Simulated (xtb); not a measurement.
**triplet C2H6O2Si+: an attempt with xtb**

Wanted: a single-point energy of C2H6O2Si+.

The results are computed with xtb 6.7.1.

7 further runs of the same task are left out: 7 set aside as unsound or not needed.

## 1. Starting point

C2H6O2Si+ has 11 atoms, charge +1, and is taken as a triplet. As SMILES of the parent species, `C[Si]1(O)CO1`. The shape was relaxed beforehand at GFN2-xTB. This is one conformer, not always the lowest.

Bond lengths: C1–Si2 1.878 Å, Si2–O3 1.622 Å, Si2–C4 1.844 Å, Si2–O5 1.648 Å, C4–O5 1.488 Å, C1–H6 1.084 Å, C1–H7 1.085 Å, C1–H8 1.084 Å, O3–H9 0.955 Å, C4–H10 1.082 Å, C4–H11 1.080 Å. Some angles: C1–Si2–O3 109.1°, C1–Si2–C4 124.2°, C1–Si2–O5 121.7°, O3–Si2–C4 122.5°, O3–Si2–O5 117.4°, C4–Si2–O5 50.1°, Si2–C4–O5 58.1°, Si2–O5–C4 71.8°, Si2–C1–H6 111.2°, Si2–C1–H7 110.4°.

## 2. The job

xtb.inp

```
$chrg 1
$spin 2
$end
```

in.coord

```
$coord angs
    -1.5936900    -0.6078700     0.0051600  C
     0.1628400    -0.0145200     0.3044300  Si
     0.7310900    -0.6987000     1.6610300  O
     1.2716400     0.6501100    -1.0109400  C
     0.6180500     1.5374400    -0.0105800  O
    -1.9608400    -0.2733500    -0.9586800  H
    -2.2582800    -0.2235800     0.7723700  H
    -1.6418800    -1.6903100     0.0358500  H
     1.4580900    -0.3024100     2.1375800  H
     2.3475500     0.6843900    -0.9065500  H
     0.9306400     0.8819100    -2.0090500  H
$end
```

Started as:

```
xtb --acc 3 --input xtb.inp --molden --gfn 1 -P 1 -- in.coord > xtb.out
```

The program printed:

```text
* xtb version 6.7.1
   ID    Z sym.   atoms
    1    6 C      1, 4
    2   14 Si     2
    3    8 O      3, 5
    4    1 H      6-11

           -------------------------------------------------
          |                Calculation Setup                |
           -------------------------------------------------

          program call               : xtb --acc 3 --input xtb.inp --molden --gfn 1 -P 1 -- in.coord
          coordinate file            : in.coord
          omp threads                :                     1

########################################################################
[ERROR] Program stopped due to fatal error
-1- Assigned number of unpaired electrons (flag '--uhf <int>' or <int> in file '.UHF') is not consistent with the total number of electrons
########################################################################
```

Standard error:

```text
ERROR STOP
Error termination. Backtrace:
abnormal termination of xtb
```

Wall time 0.022 s (1 thread of Arm Neoverse V1, shared host).

## 3. What went wrong

The input was rejected.

The fault: the electron count doesn't fit the spin or reference typed: an even count needs an odd multiplicity, an odd count an even one.
